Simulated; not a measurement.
# NbSnS4: the cost of one run

Program: an electronic-structure code. Level of theory: DFT PBE, scalar-relativistic, plane waves, PAW. These are calculated values, not measurements.

1 further run of the same task is left out (set aside as unsound or not needed).

## 1. The starting structure

The structure is cubic, space group F-43m (No. 216). Conventional cell: a = 8.037 Å, b = 8.037 Å, c = 8.037 Å, α = 90.00°, β = 90.00°, γ = 90.00°. Nb (site symmetry -43m) is surrounded by 12 S at 3.33 Å and 4 Sn at 3.48 Å. Sn (site symmetry -43m) has 12 S at 3.33 Å and 4 Nb at 3.48 Å as nearest neighbours. Around S (site symmetry 3m) lie 6 S at 2.82 to 2.86 Å and 3 Sn at 3.33 Å and 3 Nb at 3.33 Å.

Structure file:

```xyz
6
Lattice="0.0000 4.0186 4.0186 4.0186 0.0000 4.0186 4.0186 4.0186 0.0000" Properties=species:S:1:pos:R:3 pbc="T T T"
Nb    2.0093    2.0093    2.0093
Sn    0.0000    0.0000    0.0000
S     5.0296    3.0075    3.0075
S     3.0075    5.0296    3.0075
S     3.0075    3.0075    5.0296
S     5.0296    5.0296    5.0296
```

The cell is invented: species swapped into a database cell of HoCu4Pd (F-43m, No. 216), with Nb on the Ho sites, S on the Cu sites and Sn on the Pd sites. Its size is a rough estimate.

## 2. Probe: one point on a coarse mesh

input.yaml

```yaml
crystal:
  lattice:
    - [0.0, 4.01856138, 4.01856138]
    - [4.01856138, 0.0, 4.01856138]
    - [4.01856138, 4.01856138, 0.0]
  atoms:
    - { symbol: Nb, position: [0.25, 0.25, 0.25] }
    - { symbol: Sn, position: [0.0, 0.0, 0.0] }
    - { symbol: S, position: [0.1226123, 0.6257959, 0.6257959] }
    - { symbol: S, position: [0.6257959, 0.1226123, 0.6257959] }
    - { symbol: S, position: [0.6257959, 0.6257959, 0.1226123] }
    - { symbol: S, position: [0.6257959, 0.6257959, 0.6257959] }
basis:
  ecutwfc: 420
kpoints:
  mp_grid: { grid: [4, 4, 4] }
hamiltonian:
  xc: pbe
scf:
  occupations: { method: gaussian, width: 0.1 }
  lower_state_search: "off"
output:
  forces: true
  stress: true
  eigenvalues: true
```

Launch:

```sh
$ dft run input.yaml --threads 1 --pin off --max-ram 2560MiB --backend cpu --events-out ev --progress --plain --runs-dir out
```

Q: Estimate wall time and peak memory on 1 thread of AMD EPYC 7R43 (Zen 3), shared host.

About 4.2 s, with a peak of 0.41 GiB.
